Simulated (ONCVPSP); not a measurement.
# Pseudopotential generation for Lu: ONCV, PBE

Aim: build the potential from the settings below, then test how well it stands in for the atom: other configurations, scattering, ghost states and the plane-wave cutoff that it needs.

The numbers are computed with ONCVPSP 4.0.1 (PBE, scalar-relativistic, spin-unpolarised reference atom).

## (1) Settings

Typed settings, in words:

```json
{
  "element": "lutetium (Lu, Z = 71)",
  "type": "optimised norm-conserving Vanderbilt (ONCV)",
  "frozen core": "[Kr] 4d10",
  "valence charge": "25",
  "reference configuration": "4f14 5s2 5p6 5d1 6s2",
  "partial waves": "5s+6s: rc 2.20 bohr, ncon 4, nbas 8, qcut 5.4 1/bohr, 2 projectors; 5p: rc 1.80 bohr, ncon 4, nbas 7, qcut 8.7 1/bohr, 3 projectors, debl 2.4 Ha; 5d: rc 2.75 bohr, ncon 4, nbas 9, qcut 6.7 1/bohr, 2 projectors, debl 0.7 Ha; 4f: rc 0.70 bohr, ncon 4, nbas 9, qcut 28.1 1/bohr, 2 projectors, debl 1.1 Ha",
  "local potential": "polynomial inside 0.55 bohr (lpopt 5, dvloc0 6 Ha)",
  "core correction": "Teter function, fcfact 5.75, rcfact 1.5"
}
```

The outer shells as boxes (Hund's rule for the drawing; the calculation is spin-unpolarised):

```
[Kr] core
4d [↑↓][↑↓][↑↓][↑↓][↑↓]
4f [↑↓][↑↓][↑↓][↑↓][↑↓][↑↓][↑↓]
5s [↑↓]
5p [↑↓][↑↓][↑↓]
5d [↑ ][  ][  ][  ][  ]
6s [↑↓]
```

## (2) The generation run

The input, Lu.dat:

```
# ATOM AND REFERENCE CONFIGURATION
# atsym  z   nc   nv     iexc    psfile
  Lu 71.00    9    5        4      upf
#
#   n    l    f
    1    0    2.00
    2    0    2.00
    2    1    6.00
    3    0    2.00
    3    1    6.00
    3    2   10.00
    4    0    2.00
    4    1    6.00
    4    2   10.00
    4    3   14.00
    5    0    2.00
    5    1    6.00
    5    2    1.00
    6    0    2.00
#
# PSEUDOPOTENTIAL AND OPTIMIZATION
# lmax
    3
#
#   l,   rc,      ep,       ncon, nbas, qcut
    0    2.20    0.00    4    8    5.40
    1    1.80    0.00    4    7    8.70
    2    2.75    0.00    4    9    6.70
    3    0.70    0.00    4    9   28.10
#
# LOCAL POTENTIAL
# lloc, lpopt,  rc(5),   dvloc0
    4    5    0.55    6.00
#
# VANDERBILT-KLEINMAN-BYLANDER PROJECTORs
# l, nproj, debl
    0    2    3.90
    1    3    2.40
    2    2    0.70
    3    2    1.10
#
# MODEL CORE CHARGE
# icmod, fcfact, rcfact
    3    5.75    1.50
#
# LOG DERIVATIVE ANALYSIS
# epsh1, epsh2, depsh
   -4.00    5.00    0.02
#
# OUTPUT GRID
# rlmax, drl
    6.00    0.01
#
# TEST CONFIGURATIONS
# ncnf
    4
# nvcnf
#   n    l    f
    5
    4    3   14.00
    5    0    2.00
    5    1    6.00
    5    2    1.00
    6    0    1.00
#
    5
    4    3   14.00
    5    0    2.00
    5    1    6.00
    5    2    1.00
    6    0    0.00
#
    5
    4    3   14.00
    5    0    2.00
    5    1    6.00
    5    2    0.00
    6    0    0.00
#
    6
    4    3   14.00
    5    0    2.00
    5    1    6.00
    5    2    1.00
    6    0    0.00
    6    1    1.00
#
```

Started as:

```console
$ oncvpsp.x < Lu.dat > Lu.out
```

What the program wrote to Lu.out (without the consistency checks and plot data):

```text
ONCVPSP  (Optimized Norm-Conservinng Vanderbilt PSeudopotential)
scalar-relativistic version 4.0.1

#   n    l    f        energy (Ha)
    1    0    2.00    -2.3242682E+03
    2    0    2.00    -3.9564222E+02
    2    1    6.00    -3.4802735E+02
    3    0    2.00    -8.9661796E+01
    3    1    6.00    -7.5375776E+01
    3    2   10.00    -5.8237787E+01
    4    0    2.00    -1.7849423E+01
    4    1    6.00    -1.3162819E+01
    4    2   10.00    -7.0527453E+00
    4    3   14.00    -3.5366993E-01
    5    0    2.00    -2.2438844E+00
    5    1    6.00    -1.1635432E+00
    5    2    1.00    -6.4294425E-02
    6    0    2.00    -1.7122821E-01

Reference configufation results
  iterations    40
  all-electron total energy (Ha)   -1.45633443D+04

Begin loop to  construct optimized pseudo wave functions
and semi-local pseudopoentials for all angular momenta

Calculating optimized projector #   1

 for l=   0

    Fraction of norm inside rc  0.983562
    Optimizing pswf for qcut=   5.41 a_B^-1,  ecut=  14.62 Ha
    Residual kinetic energy error=  2.42D-06 Ha

    Energy error per electron        Cutoff
         Ha          eV             Ha
         0.01000     0.27211        3.89
         0.00100     0.02721        7.46
         0.00010     0.00272       11.14
         0.00001     0.00027       13.45

Calculating optimized projector #   2

 for l=   0

    Fraction of norm inside rc  0.102577
    Optimizing pswf for qcut=   5.41 a_B^-1,  ecut=  14.62 Ha
    Residual kinetic energy error=  8.65D-06 Ha

    Energy error per electron        Cutoff
         Ha          eV             Ha
         0.01000     0.27211        3.22
         0.00100     0.02721        8.25
         0.00010     0.00272       11.87
         0.00001     0.00027       14.61

   Wellstate for l =  1  n =  7
     eigenvalue =   1.2365
     asymptotic potential =   1.7365
     half-point radius =  4.3164

   Wellstate for l =  1  n =  8
     eigenvalue =   3.6365
     asymptotic potential =   4.1365
     half-point radius =  3.6628

Calculating optimized projector #   1

 for l=   1

    Fraction of norm inside rc  0.815010
    Optimizing pswf for qcut=   8.70 a_B^-1,  ecut=  37.83 Ha
    Residual kinetic energy error=  9.34D-08 Ha

    Energy error per electron        Cutoff
         Ha          eV             Ha
         0.01000     0.27211       13.77
         0.00100     0.02721       21.32
         0.00010     0.00272       26.12
         0.00001     0.00027       30.10

Calculating optimized projector #   2

 for l=   1

    Fraction of norm inside rc  0.074257
    Optimizing pswf for qcut=   8.70 a_B^-1,  ecut=  37.83 Ha
    Residual kinetic energy error=  1.20D-07 Ha

    Energy error per electron        Cutoff
         Ha          eV             Ha
         0.01000     0.27211        7.84
         0.00100     0.02721       21.17
         0.00010     0.00272       26.90
         0.00001     0.00027       31.43

Calculating optimized projector #   3

 for l=   1

    Fraction of norm inside rc  0.097472
    Optimizing pswf for qcut=   8.70 a_B^-1,  ecut=  37.83 Ha
    Residual kinetic energy error=  1.27D-06 Ha

    Energy error per electron        Cutoff
         Ha          eV             Ha
         0.01000     0.27211       17.03
         0.00100     0.02721       25.03
         0.00010     0.00272       30.48
         0.00001     0.00027       34.53

   Wellstate for l =  2  n =  6
     eigenvalue =   0.6357
     asymptotic potential =   1.1357
     half-point radius =  4.4217

Calculating optimized projector #   1

 for l=   2

    Fraction of norm inside rc  0.553899
    Optimizing pswf for qcut=   6.70 a_B^-1,  ecut=  22.47 Ha
    Residual kinetic energy error=  1.28D-09 Ha

    Energy error per electron        Cutoff
         Ha          eV             Ha
         0.01000     0.27211        7.51
         0.00100     0.02721       10.63
         0.00010     0.00272       13.35
         0.00001     0.00027       15.71

Calculating optimized projector #   2

 for l=   2

    Fraction of norm inside rc  0.266356
    Optimizing pswf for qcut=   6.70 a_B^-1,  ecut=  22.47 Ha
    Residual kinetic energy error=  1.05D-09 Ha

    Energy error per electron        Cutoff
         Ha          eV             Ha
         0.01000     0.27211        8.52
         0.00100     0.02721       11.56
         0.00010     0.00272       14.39
         0.00001     0.00027       16.71

   Wellstate for l =  3  n =  5
     eigenvalue =   0.7463
     asymptotic potential =   1.2463
     half-point radius =  4.5678

Calculating optimized projector #   1

 for l=   3

    Fraction of norm inside rc  0.588550
    Optimizing pswf for qcut=  28.11 a_B^-1,  ecut= 395.13 Ha
    Residual kinetic energy error=  5.92D-06 Ha

    Energy error per electron        Cutoff
         Ha          eV             Ha
         0.01000     0.27211      252.45
         0.00100     0.02721      292.83
         0.00010     0.00272      327.62
         0.00001     0.00027      361.32

Calculating optimized projector #   2

 for l=   3

    Fraction of norm inside rc  0.017857
    Optimizing pswf for qcut=  28.11 a_B^-1,  ecut= 395.13 Ha
    Residual kinetic energy error=  3.67D-09 Ha

    Energy error per electron        Cutoff
         Ha          eV             Ha
         0.01000     0.27211      178.25
         0.00100     0.02721      234.59
         0.00010     0.00272      278.59
         0.00001     0.00027      315.09

Construct Vanderbilt / Kleinmman-Bylander projectors

B matrix Hermiticity error, ll=   0
   1   2    2.0837E-04

  Orthonormal projector coefficients  3.5148E+01  1.2277E+00

B matrix Hermiticity error, ll=   1
   1   2   -2.7101E-04
   1   3    5.2088E-04
   2   3    1.4346E-04

  Orthonormal projector coefficients  2.9562E+01  3.4003E+00  5.4026E-01

B matrix Hermiticity error, ll=   2
   1   2    4.7940E-05

  Orthonormal projector coefficients  1.3669E+01  9.1581E-01

B matrix Hermiticity error, ll=   3
   1   2    1.8082E-04

  Orthonormal projector coefficients -3.9650E+01 -9.6450E+00

Model core correction analysis
  based on d2Exc/dn_idn_j

d2excae - all-electron derivatives

   -2.129007D-02   -1.184412D-02   -8.621215D-03   -2.301615D-03
   -9.829839D-04
   -1.184394D-02   -2.695357D-02   -2.347903D-02   -6.915277D-03
   -1.478059D-03
   -8.621066D-03   -2.347898D-02   -2.416777D-02   -1.055318D-02
   -2.774342D-03
   -2.301555D-03   -6.915169D-03   -1.055314D-02   -1.740342D-02
   -1.771446D-02
   -9.828849D-04   -1.477769D-03   -2.773641D-03   -1.771057D-02
   -2.622847D-02

d2excps - pseudofunction derivatives with no core correction

   -4.084161D-02   -2.097375D-02   -1.066302D-02   -2.401335D-03
   -1.609891D-03
   -2.097384D-02   -2.346155D-02   -2.131364D-02   -6.472369D-03
   -1.403507D-03
   -1.066288D-02   -2.131342D-02   -2.488881D-02   -1.080385D-02
   -2.668032D-03
   -2.401276D-03   -6.472235D-03   -1.080382D-02   -1.752323D-02
   -1.771940D-02
   -1.609809D-03   -1.403242D-03   -2.667330D-03   -1.771552D-02
   -2.622475D-02

rms 2nd derivative error    4.819837E-03

rmatch, rhocmatch    0.7188   34.4062

Teter function model core charge with specified parameters

d2excps - pseudofunction derivatives with core correction

   -2.538754D-02   -1.371127D-02   -8.111971D-03   -2.161431D-03
   -1.089004D-03
   -1.371124D-02   -1.806735D-02   -1.806036D-02   -6.087964D-03
   -1.090305D-03
   -8.111853D-03   -1.806018D-02   -2.248862D-02   -1.047468D-02
   -2.509370D-03
   -2.161371D-03   -6.087809D-03   -1.047458D-02   -1.746093D-02
   -1.770035D-02
   -1.088906D-03   -1.090006D-03   -2.508667D-03   -1.769647D-02
   -2.620082D-02

rms 2nd derivative error    2.582089E-03

Pseudoatom total energy -277.982168

Diagnostic tests using Vanderbilt-Kleinman-Bylander pseudopotentials
  1 or more projectors used as specified by nproj input data

   l    rcore       rmatch      e in        delta e   norm test  slope test

   0   2.2000922   2.2668917  -2.2438844   0.0000012   1.0001685   1.0001525
   0   2.2000922   2.2668917  -0.1712282   0.0000009   1.0000216   1.0000175

   1   1.8059575   1.8607902  -1.1635432  -0.0000010   1.0001332   1.0001455
   1   1.8059575   1.8607902   1.2364568   0.0000304   1.0003268   1.0003268
   1   1.8059575   1.8607902   3.6364568   0.0001128   1.0003569   1.0003569

   2   2.7616214   2.8454702  -0.0642944  -0.0000005   1.0000295   1.0000208
   2   2.7616214   2.8454702   0.6357056  -0.0000022   1.0001476   1.0001476

   3   0.7018213   0.7231301  -0.3536699   0.0002213   1.0004999   1.0002342
   3   0.7018213   0.7231301   0.7463301  -0.0001163   1.0008802   1.0008802

 Testing for bound ghosts
   n   l    E NL Schr. Eq   E Basis Diag.   E Cutoff

       0                      -30.070672     54.85  WARNING - GHOST(-)
   1   0       -2.243883       -2.243830     54.85
   2   0       -0.171227       -0.153438     54.85

       1                       -9.617216     92.99  WARNING - GHOST(-)
   2   1       -1.163544       -1.163505     92.99

   3   2       -0.064295       -0.061582     58.05

   4   3       -0.353449       -0.313350   1001.04

 Testing for highly-localized positive-energy ghosts
       l    <radius>/rc     E Basis Diag.   E Cutoff

       2        0.207604        2.896336     58.05  WARNING - GHOST(+)

Test configuration 0

   n   l     f        eae           eps        diff
   1   0  2.0000-2324.26820613
   2   0  2.0000 -395.64221708
   2   1  6.0000 -348.02734846
   3   0  2.0000  -89.66179606
   3   1  6.0000  -75.37577554
   3   2 10.0000  -58.23778677
   4   0  2.0000  -17.84942303
   4   1  6.0000  -13.16281919
   4   2 10.0000   -7.05274527
   4   3 14.0000   -0.35366993   -0.35344867    2.21D-04
   5   0  2.0000   -2.24388440   -2.24388320    1.20D-06
   5   1  6.0000   -1.16354316   -1.16354414   -9.85D-07
   5   2  1.0000   -0.06429442   -0.06429490   -4.80D-07
   6   0  2.0000   -0.17122821   -0.17122736    8.51D-07

    Total energies and differences
      AE_ref= -1.45633443D+04  AE_tst= -1.45633443D+04  dif=  0.00D+00
      PS_ref= -2.77982168D+02  PS_tst= -2.77982168D+02  dif= -9.09D-13
      PSP excitation error=  9.09D-13

Test configuration 1

   n   l     f        eae           eps        diff
   1   0  2.0000-2324.51635311
   2   0  2.0000 -395.88900639
   2   1  6.0000 -348.27421229
   3   0  2.0000  -89.90819034
   3   1  6.0000  -75.62217856
   3   2 10.0000  -58.48417305
   4   0  2.0000  -18.09594391
   4   1  6.0000  -13.40936529
   4   2 10.0000   -7.29926503
   4   3 14.0000   -0.60010037   -0.60102819   -9.28D-04
   5   0  2.0000   -2.49061525   -2.49087420   -2.59D-04
   5   1  6.0000   -1.41031480   -1.41012761    1.87D-04
   5   2  1.0000   -0.28920603   -0.28908071    1.25D-04
   6   0  1.0000   -0.37522948   -0.37526862   -3.91D-05

    Total energies and differences
      AE_ref= -1.45633443D+04  AE_tst= -1.45630736D+04  dif=  2.71D-01
      PS_ref= -2.77982168D+02  PS_tst= -2.77711371D+02  dif=  2.71D-01
      PSP excitation error= -8.81D-05

Test configuration 2

   n   l     f        eae           eps        diff
   1   0  2.0000-2324.81237825
   2   0  2.0000 -396.18303970
   2   1  6.0000 -348.56837581
   3   0  2.0000  -90.20111884
   3   1  6.0000  -75.91512588
   3   2 10.0000  -58.77716856
   4   0  2.0000  -18.38923957
   4   1  6.0000  -13.70277486
   4   2 10.0000   -7.59274822
   4   3 14.0000   -0.89339711   -0.89601062   -2.61D-03
   5   0  2.0000   -2.78461510   -2.78506685   -4.52D-04
   5   1  6.0000   -1.70270275   -1.70228017    4.23D-04
   5   2  1.0000   -0.55354634   -0.55321293    3.33D-04

    Total energies and differences
      AE_ref= -1.45633443D+04  AE_tst= -1.45625856D+04  dif=  7.59D-01
      PS_ref= -2.77982168D+02  PS_tst= -2.77223153D+02  dif=  7.59D-01
      PSP excitation error= -3.12D-04

Test configuration 3

psatom: WARNING lschvkbb convergence error n,l,iter=   3   2   3
ea(ii),et,emin,emax -6.429490E-02 -7.072439E-02 -7.072439E-02 -7.072439E-02
run_config: WARNING for fully non-local PS atom, stg. 1
 WARNING no output for configuration 4

Test configuration 4

   n   l     f        eae           eps        diff
   1   0  2.0000-2324.57029115
   2   0  2.0000 -395.94234827
   2   1  6.0000 -348.32754855
   3   0  2.0000  -89.96124717
   3   1  6.0000  -75.67523551
   3   2 10.0000  -58.53725503
   4   0  2.0000  -18.14927155
   4   1  6.0000  -13.46274184
   4   2 10.0000   -7.35267963
   4   3 14.0000   -0.65351664   -0.65602077   -2.50D-03
   5   0  2.0000   -2.54481148   -2.54508782   -2.76D-04
   5   1  6.0000   -1.46355282   -1.46305252    5.00D-04
   5   2  1.0000   -0.32998108   -0.32969795    2.83D-04
   6   1  1.0000   -0.24761357   -0.24762404   -1.05D-05

    Total energies and differences
      AE_ref= -1.45633443D+04  AE_tst= -1.45629175D+04  dif=  4.27D-01
      PS_ref= -2.77982168D+02  PS_tst= -2.77555199D+02  dif=  4.27D-01
      PSP excitation error= -1.87D-04
```

Run time: 8.8 s. Hardware: 1 thread of Intel Xeon Platinum 8375C at 2.90GHz, shared host.

All-electron and pseudo partial waves u(r) = r·R(r), from the program's wave files:

```csv
r (bohr),5p AE,5p PS
0.138,0.3089,0.0218
0.275,-0.1699,0.0880
0.413,-0.4879,0.2018
0.550,-0.1968,0.3562
0.688,0.2580,0.5358
0.825,0.6255,0.7095
0.963,0.8543,0.8495
1.100,0.9579,0.9325
1.238,0.9726,0.9540
1.375,0.9303,0.9221
1.513,0.8554,0.8532
1.650,0.7661,0.7658
1.788,0.6724,0.6723
1.925,0.5824,0.5823
2.062,0.4991,0.4990
2.200,0.4237,0.4237
2.338,0.3574,0.3574
2.475,0.3004,0.3003
2.613,0.2511,0.2511
2.750,0.2096,0.2096
2.888,0.1743,0.1742
3.025,0.1448,0.1447
3.162,0.1200,0.1200
3.300,0.0992,0.0992
3.438,0.0819,0.0819
3.575,0.0676,0.0676
```

Densities times 4π (e/bohr³); a dash where the program caps the true core:

```csv
r (bohr),pseudo valence,true core,model core
0.138,15.15,–,187.8
0.413,133.7,266.1,123.6
0.688,38.57,44.73,51.57
0.963,15.03,3.913,12.38
1.238,7.119,0.3285,1.323
1.513,3.258,0.02904,0.01904
1.788,1.428,0.002692,0.00418
2.062,0.6613,0.0002627,0.0002869
2.338,0.3464,2.603e-05,0.000186
2.613,0.2107,2.674e-06,1.536e-05
2.888,0.1434,3e-07,1.929e-05
3.162,0.1039,0,1.532e-06
3.438,0.07708,0,0
```

## (3) Transferability, from the output's test configurations

1 test gave no usable energy difference (4f14 5s2 5p6 5d0 6s0).

The tests as a table, with energies relative to 4f14 5s2 5p6 5d1 6s2.

```tsv
valence configuration	charge	ΔE all-electron (eV)	error AE − PS (meV)
4f14 5s2 5p6 5d1 6s1	+1	7.366	-2.4
4f14 5s2 5p6 5d1 6s0	+2	20.645	-8.5
4f14 5s2 5p6 5d1 6s0 6p1	+1	11.613	-5.1
```

## (4) Logarithmic derivatives

Taken from the files of the generation run. The phase is arctan(r·R′/R) of the radial function R, unwrapped, with energies in Ha. A pole is an energy at which the radial function vanishes at the test radius. The pseudo phase is shifted by a multiple of π to meet the all-electron one at the reference energy. Levels narrower than the energy grid can be missing from the poles. The last column is the largest difference on the grid between −0.5 and +0.5 Ha.

```tsv
channel	radius (bohr)	reference (Ha)	poles AE	poles PS	window around the reference with phases within 0.05 rad (Ha)	largest difference near zero (rad)
s	2.23	-0.17	-2.14, 2.91	-2.14, 2.12, 3.42	below 2.0	0.003
p	1.83	-1.16	-0.33	-0.33	the whole range	0.000
d	2.79	-0.06	0.32, 3.17	0.32, 2.88, 3.18	below 2.9	0.000
f	0.71	-0.35	5.00	5.00	the whole range	0.000
```

Phases (rad) along the scan:

```csv
E (Ha),s AE,s PS,p AE,p PS
-3.98,1.343,1.343,1.258,1.258
-3.50,1.309,1.309,1.208,1.208
-3.02,1.245,1.244,1.125,1.125
-2.54,0.924,0.923,0.961,0.961
-2.06,-1.644,-1.644,0.503,0.503
-1.58,-1.823,-1.823,-0.663,-0.663
-1.10,-1.946,-1.947,-1.283,-1.283
-0.62,-2.147,-2.148,-1.496,-1.496
-0.14,-2.658,-2.658,-1.609,-1.609
0.34,-3.713,-3.716,-1.694,-1.694
0.82,-4.273,-4.279,-1.776,-1.776
1.30,-4.480,-4.491,-1.879,-1.879
1.78,-4.584,-4.610,-2.041,-2.041
2.26,-4.649,-4.887,-2.375,-2.375
2.74,-4.697,-7.772,-3.133,-3.133
3.22,-4.739,-7.836,-3.913,-3.913
3.70,-4.780,-7.878,-4.257,-4.257
4.18,-4.828,-7.916,-4.415,-4.415
4.66,-4.895,-7.958,-4.504,-4.504
```

## (5) Convergence and ghost test

From the same output: the cutoffs (Ha) at which the residual kinetic energy of the hardest occupied pseudo-wave falls to 1 and 0.1 mHa per electron are 293 Ha and 328 Ha.

The program's own ghost test: GHOST(-) flagged for s at -818.3 eV, p at -261.7 eV; GHOST(+) flagged for d at 78.8 eV.

Cutoff (Ha) at which the first wave of each channel reaches a given error (Ha per electron):

```csv
error,s,p,d,f
1.0e-02,3.9,13.8,7.5,252.4
3.2e-03,4.7,18.1,9.1,274.0
1.0e-03,7.5,21.3,10.6,292.8
3.2e-04,9.8,23.9,12.1,311.0
1.0e-04,11.1,26.1,13.3,327.6
3.2e-05,12.3,28.4,14.6,342.4
1.0e-05,13.5,30.1,15.7,361.3
```

## (6) Outcome

| quantity | value |
| --- | --- |
| cutoffs for 1 and 0.1 mHa per electron, occupied waves | 293 Ha and 328 Ha |
| bound ghosts | s at -818.26 eV, p at -261.70 eV |
| GHOST(+) flags | d at 79 eV |
| largest test error (AE − PS) | -8.5 meV, for 4f14 5s2 5p6 5d1 6s0 (1 test unsolved) |
| largest phase difference near zero energy, channels read | 0.003 rad |
| rms error of d²Exc/dn², without and with the model core | 4.82 and 2.58 mHa |

What this shows: A bound ghost (s, p) makes it unfit for use: electrons can fall into a state that the atom doesn't have. By total energies transferability is good where solved: the largest error is 8.5 meV on 20.6 eV, for 4f14 5s2 5p6 5d1 6s0. Atomic tests can pass in spite of a ghost, since they solve only for the levels asked. Of the tests 1 gave no usable energy difference, which is a warning in itself. It counts as very hard, with 293 Ha needed at the looser tolerance. At the looser tolerance the 4f wave is the slowest; 5p needs 21 Ha. Near zero energy the phases of the channels with partial waves agree within 0.003 rad. The program also flags highly localised states, GHOST(+) (d).
